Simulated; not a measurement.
# C₃H₄ClF with the probe Na+: a probe moved round a molecule

A grid of calculations on C₃H₄ClF (SMILES CC(Cl)=CF) with the probe Na+, to see where the energy is lowest and how it rises around there.

Method: RKS PBE0-D4/def2-SVP; program: unnamed code.

### Step 1. Where the work starts

SMILES `CC(Cl)=CF`, 9 atoms, charge 0, spin multiplicity 1.

Atoms are counted from 1 here; the program's logs count them from 0.

Bond lengths: C1–C2 1.493 Å, C1–H6 1.110 Å, C1–H7 1.107 Å, C1–H8 1.110 Å, C2–Cl3 1.750 Å, C2–C4 1.348 Å, C4–F5 1.346 Å, C4–H9 1.101 Å. Angles: C2–C1–H6 111.0°, C2–C1–H7 109.9°, C2–C1–H8 111.0°, H6–C1–H7 108.8°, H6–C1–H8 107.3°, H7–C1–H8 108.8°, C1–C2–Cl3 116.9°, C1–C2–C4 125.6°, Cl3–C2–C4 117.6°, C2–C4–F5 121.1°, C2–C4–H9 124.7°, F5–C4–H9 114.1°.

Geometry (Å):

```
C    -0.90483   -0.39748    0.59160
C     0.46384    0.05632    0.20345
Cl    1.68813    0.03675    1.45393
C     0.83176    0.47722   -1.02269
F    -0.05124    0.52150   -2.03746
H    -0.88628   -1.44363    0.96175
H    -1.58273   -0.33953   -0.28102
H    -1.31600    0.23338    1.40693
H     1.84586    0.80918   -1.29370
```

This geometry comes from a loose relaxation at PBE in a small basis, which is not shown.

### Step 3. Setting up the map

The probe is moved over a plane parallel to the molecule's main plane, 3.59 Å above it (x and y are the axes of that plane, centred on the molecule).

First coordinate, x of the probe's Na atom: 11 values from −3.25 Å. Second coordinate, y of the probe's Na atom: 11 values from −3.25 Å.

Nothing else is relaxed (molecule and probe rigid). Energies count from molecule and probe far apart, each relaxed in its own basis (no counterpoise correction). Points are written as (first, second).

The probe Na+ moves over a plane: parallel to the molecule's main plane, 3.59 Å above it. The molecule is turned into the frame of its main axes, as the inputs below show.

(The set-up runs are not shown.)

### Step 4. Grid point (−1.95 Å, −0.65 Å)

The input, input.yaml:

```yaml
crystal:
  periodic: [false, false, false]
  atoms:
    - { symbol: C, position_ang: [-0.403028, 1.54208, 4.0e-06] }
    - { symbol: C, position_ang: [-0.369268, 0.05574, -1.1e-05] }
    - { symbol: Cl, position_ang: [-1.904467, -0.754499, 2.0e-06] }
    - { symbol: C, position_ang: [0.732515, -0.697178, 6.0e-06] }
    - { symbol: F, position_ang: [1.944248, -0.146143, -1.0e-06] }
    - { symbol: H, position_ang: [-0.934828, 1.918381, -0.887905] }
    - { symbol: H, position_ang: [0.619405, 1.942347, -0.000209] }
    - { symbol: H, position_ang: [-0.934447, 1.918388, 0.888142] }
    - { symbol: H, position_ang: [0.737983, -1.789339, 1.0e-06] }
    - { symbol: Na, position_ang: [-1.95, -0.65, 3.59] }
total_charge: 1
basis:
  gaussian: { orbitals: def2-SVP }
hamiltonian:
  xc: pbe0
  dispersion: d4
output:
  forces: true
```

Command:

```
$ dft run input.yaml --threads 1 --pin off --max-ram 2560MiB --backend cpu --events-out ev --progress --plain --runs-dir out
```

Further runs follow: all other points of the grid.

What does the calculation give? Wanted: lowest point; highest computed point; largest force on an atom; charge on the probe.

As calculated:

| quantity | value |
| --- | --- |
| lowest point | (−1.95 Å, −0.65 Å) [nearest 1 Cl at 3.59 Å], −3725 cm⁻¹ |
| highest computed point | (3.25 Å, 3.25 Å), 3302 cm⁻¹ above the lowest |
| largest force on an atom (eV/Å) | 0.23 at (0.65 Å, −3.25 Å) to 0.75 at (3.25 Å, 0.00 Å); 0.50 at the lowest point |
| charge on the probe (e) | 0.916 at (−1.95 Å, −0.65 Å) to 0.996 at (3.25 Å, 3.25 Å); 0.916 at the lowest point |
| time for the whole task | 9.8 min on 1 thread, shared host |

The lowest computed point is at (−1.95 Å, −0.65 Å) [nearest 1 Cl at 3.59 Å], −3725 cm⁻¹ from molecule and probe far apart, each relaxed in its own basis (no counterpoise correction). The grid is coarse, so the true minimum lies between grid points and may sit elsewhere than the lowest one. It is the only kind of minimum in the scanned range. The highest computed point, (3.25 Å, 3.25 Å), lies 3302 cm⁻¹ above the lowest. Near the minimum the curvatures are about 0.07 and 0.11 eV/Å² along the soft and the stiff direction. Without a counterpoise correction the wells come out somewhat too deep.

Hardware for the timed run behind this: one thread of Intel Xeon Platinum 8488C (Sapphire Rapids). The machine was shared, and the program was a development build.
